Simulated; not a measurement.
This script makes vertical energies of changing the electron count of CH7FSiSn, SMILES C[SiH](F)[SnH3] with the program's Python interface.

`ip_ch7fsisn.py`:
```python
# -*- coding: utf-8 -*-
import dft as az

BASIS_SET = "def2-SVPD"
METHOD = "mp2"


def total_energy(molecule, charge=0, unpaired=0):
    calc = (
        molecule.calculation()
        .basis(gaussian=BASIS_SET)
        .correlation(METHOD)
    )
    if charge:
        calc = calc.charge(charge)
    if unpaired:
        calc = calc.spin("collinear", total=unpaired)
    report = calc.run(threads=1, backend="cpu").report
    if report["published_state_doubts"]:
        print("  doubts:", report["published_state_doubts"])
    return report["free_energy_ev"]

system = (
    az.Crystal.molecule()
    .atom("C", [-0.9115, 1.3897, -0.3701])
    .atom("Si", [0.6113, 0.4434, -0.5411])
    .atom("F", [1.8686, 1.3326, 0.0826])
    .atom("Sn", [0.4438, -1.6981, 0.7256])
    .atom("H", [-1.1512, 1.6444, 0.671])
    .atom("H", [-0.8566, 2.4032, -0.9419])
    .atom("H", [-1.7785, 0.8523, -0.7953])
    .atom("H", [0.91, 0.1725, -1.9651])
    .atom("H", [0.0636, -1.337, 2.4574])
    .atom("H", [1.8466, -2.6399, 0.6089])
    .atom("H", [-0.9806, -2.6199, 0.0886])
)

parent = total_energy(system, 0, 0)
cation = total_energy(system, 1, 1)
print(f"E(N)   = {parent:.5f} eV")
print(f"E(N-1) = {cation:.5f} eV  (1 unpaired)")
print(f"vertical ionisation energy {cation - parent:.3f} eV")
anion = total_energy(system, -1, 1)
print(f"E(N+1) = {anion:.5f} eV  (1 unpaired)")
print(f"vertical electron affinity {parent - anion:.3f} eV" + ("" if anion < parent else " (unbound in this basis)"))
print(f"fundamental gap IP - EA = {cation + anion - 2 * parent:.3f} eV")
```

What does it cost to change the electron count at this fixed geometry?

At this unrelaxed geometry removing an electron costs 9.87 eV and an added one is unbound in this basis (by 1.35 eV).

The output:

Running `python ip_ch7fsisn.py` prints:
```text
E(N)   = -17526.44465 eV
E(N-1) = -17516.57883 eV  (1 unpaired)
vertical ionisation energy 9.866 eV
E(N+1) = -17525.09361 eV  (1 unpaired)
vertical electron affinity -1.351 eV (unbound in this basis)
fundamental gap IP - EA = 11.217 eV
```

Total energies depend on the basis set; only differences at equal settings carry meaning. The geometry is a force-field or estimated start, not a minimum of this method, and the basis set is short of its limit. All parts are taken at fixed geometry, without zero-point energy. At an unrelaxed start these energies can be a whole eV from those at the minimum, and a small affinity can change sign. def2 sets replace the cores of elements past krypton by effective core potentials. A negative electron affinity means that the anion is unbound here; its size hangs on the basis and tends to about zero as the basis grows, and so does its part in any gap built on it. Wall time of the script: 85 s on 1 thread of Arm Neoverse V2 (shared host), peak memory 0.62 GiB.
